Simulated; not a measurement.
# GeH7NSSi: atomisation energy in Python

How much energy holds GeH7NSSi together? Aim: an atomisation energy, for GeH7NSSi, run from a script.

Program: the Python package of the program. Level of theory: B3LYP/def2-SVPD. These are calculated values, not measurements.

## (1) The system

Bond lengths: N1–Si2 1.747 Å, Si2–S3 2.116 Å, S3–Ge4 2.187 Å, N1–H5 1.048 Å, N1–H6 1.103 Å, Si2–H7 1.445 Å, Si2–H8 1.469 Å, Ge4–H9 1.506 Å, Ge4–H10 1.527 Å, Ge4–H11 1.638 Å. Angles (14 of 16 angles, heavy atoms first): N1–Si2–S3 108.1°, Si2–S3–Ge4 94.7°, N1–Si2–H7 111.1°, N1–Si2–H8 108.3°, S3–Si2–H7 108.7°, S3–Si2–H8 108.7°, Si2–N1–H5 108.8°, Si2–N1–H6 107.6°, S3–Ge4–H9 110.7°, S3–Ge4–H10 113.1°, S3–Ge4–H11 107.4°, H7–Si2–H8 111.8°, H5–N1–H6 100.9°, H9–Ge4–H10 111.9°.

The script holds or builds the structure itself.

## (2) The script

tae_geh7nssi.py reads:

```python
'''Energy to split GeH7NSSi into its atoms.'''

from collections import Counter

import dft as az


def single_point(molecule, charge=0, unpaired=0):
    calc = molecule.calculation().basis(gaussian='def2-SVPD').functional('b3lyp')
    if charge:
        calc = calc.charge(charge)
    if unpaired:
        calc = calc.spin('collinear', total=unpaired)
    report = calc.run().report
    if report['published_state_doubts']:
        print('  doubts:', report['published_state_doubts'])
    return report['free_energy_ev']


def main() -> None:
    geometry_ang = [
        ('N', (-0.2061, 2.3655, -0.9456)),
        ('Si', (-0.3136, 0.6726, -0.5272)),
        ('S', (1.2776, 0.2209, 0.7929)),
        ('Ge', (0.7863, -1.9047, 0.9441)),
        ('H', (-0.4041, 2.9378, -0.0907)),
        ('H', (-1.0827, 2.6108, -1.5678)),
        ('H', (-1.5634, 0.3786, 0.1368)),
        ('H', (-0.1475, -0.1174, -1.7543)),
        ('H', (0.7572, -2.5434, -0.4191)),
        ('H', (1.6961, -2.6627, 1.9084)),
        ('H', (-0.7344, -2.0151, 1.543)),
    ]
    geometry = az.Crystal.molecule()
    for symbol, xyz in geometry_ang:
        geometry = geometry.atom(symbol, xyz)

    # unpaired electrons of the ground-state atoms
    unpaired = {'N': 3, 'Si': 2, 'S': 2, 'Ge': 2, 'H': 1}
    counts = Counter(site.symbol for site in geometry.cartesian_sites)
    atom_energy = {s: single_point(az.Crystal.molecule().atom(s, (0, 0, 0)), 0, unpaired[s]) for s in counts}
    whole = single_point(geometry, 0, 0)
    for s, e in atom_energy.items():
        print(f'{s:2s} x{counts[s]}  {e:14.5f} eV')
    print(f'GeH7NSSi: {whole:.5f} eV')
    split = sum(counts[s] * e for s, e in atom_energy.items()) - whole
    print(f'atomisation energy (no zero-point term): {96.485332 * split:.1f} kJ/mol, {split / sum(counts.values()):.3f} eV an atom')


if __name__ == '__main__':
    main()
```

## (3) The calls as engine input

The engine receives this input (first run):

```yaml
crystal:
  periodic: [false, false, false]
  atoms:
    - { symbol: "N", position_ang: [0.0, 0.0, 0.0] }
basis:
  gaussian:
    orbitals: def2-SVPD
hamiltonian:
  xc: b3lyp
magnetization:
  spin_polarized: true
  initial_magnetization: 3.0
```

## (4) Running it

Command:

```console
python tae_geh7nssi.py
```

Standard output:

```text
N  x1     -1484.07864 eV
Si x1     -7872.10678 eV
S  x1    -10830.18563 eV
Ge x1    -56510.00658 eV
H  x7       -13.63995 eV
GeH7NSSi: -76825.24430 eV
atomisation energy (no zero-point term): 3221.4 kJ/mol, 3.035 eV an atom
```

Run time: 13 s. Hardware: 1 thread of Arm Neoverse V1, shared host; peak memory 0.47 GiB.

## (5) What changed from run to run

The engine's inputs for some of the other runs:

Run 4, against run 1:

```diff
@@ -4 +4 @@
-    - { symbol: "N", position_ang: [0.0, 0.0, 0.0] }
+    - { symbol: Ge, position_ang: [0.0, 0.0, 0.0] }
@@ -12 +12 @@
-  initial_magnetization: 3.0
+  initial_magnetization: 2.0
```

Run 5, against run 1:

```diff
@@ -4 +4 @@
-    - { symbol: "N", position_ang: [0.0, 0.0, 0.0] }
+    - { symbol: H, position_ang: [0.0, 0.0, 0.0] }
@@ -12 +12 @@
-  initial_magnetization: 3.0
+  initial_magnetization: 1.0
```

Run 6, against run 1:

```diff
@@ -4 +4,11 @@
-    - { symbol: "N", position_ang: [0.0, 0.0, 0.0] }
+    - { symbol: "N", position_ang: [-0.2061, 2.3655, -0.9456] }
+    - { symbol: Si, position_ang: [-0.3136, 0.6726, -0.5272] }
+    - { symbol: S, position_ang: [1.2776, 0.2209, 0.7929] }
+    - { symbol: Ge, position_ang: [0.7863, -1.9047, 0.9441] }
+    - { symbol: H, position_ang: [-0.4041, 2.9378, -0.0907] }
+    - { symbol: H, position_ang: [-1.0827, 2.6108, -1.5678] }
+    - { symbol: H, position_ang: [-1.5634, 0.3786, 0.1368] }
+    - { symbol: H, position_ang: [-0.1475, -0.1174, -1.7543] }
+    - { symbol: H, position_ang: [0.7572, -2.5434, -0.4191] }
+    - { symbol: H, position_ang: [1.6961, -2.6627, 1.9084] }
+    - { symbol: H, position_ang: [-0.7344, -2.0151, 1.543] }
@@ -10,3 +19,0 @@
-magnetization:
-  spin_polarized: true
-  initial_magnetization: 3.0
```

## (6) What each run gave

The 6 runs, in the order started:

| run | system | unpaired or total moment | energy (eV) | <S²> | SCF cycles | CPU time (s) |
| --- | --- | --- | --- | --- | --- | --- |
| 1 | N | 3 | -1484.0786 | 3.75 | 10 | 0.16 |
| 2 | Si | 2 | -7872.1068 | 2.00 | 22 | 0.42 |
| 3 | S | 2 | -10830.1856 | 2.00 | 13 | 0.3 |
| 4 | Ge | 2 | -56510.0066 | 2.00 | 36 | 1.5 |
| 5 | H | 1 | -13.6399 | 0.75 | 7 | 0.05 |
| 6 | GeH7NSSi | not set | -76825.2443 | 0.00 | 17 | 9.8 |

Totals carry meaning only in balanced differences at one level of theory.

## (7) What came out

```
                         quantity          value
atomisation energy, no zero point  3221.4 kJ/mol
                    runs compared              6
```

What this shows: Zero-point motion and spin-orbit terms of the atoms are left out, and both would lower it. 3221.4 kJ/mol from the electronic energies, without the zero-point term. Notes:
- The geometry is a force-field or estimated start, not a minimum of this method, and the basis set is short of its limit. All parts are taken at fixed geometry, without zero-point energy.
- b3lyp holds the VWN-RPA fit, as in Gaussian; the form of ORCA and Turbomole is b3lyp5.
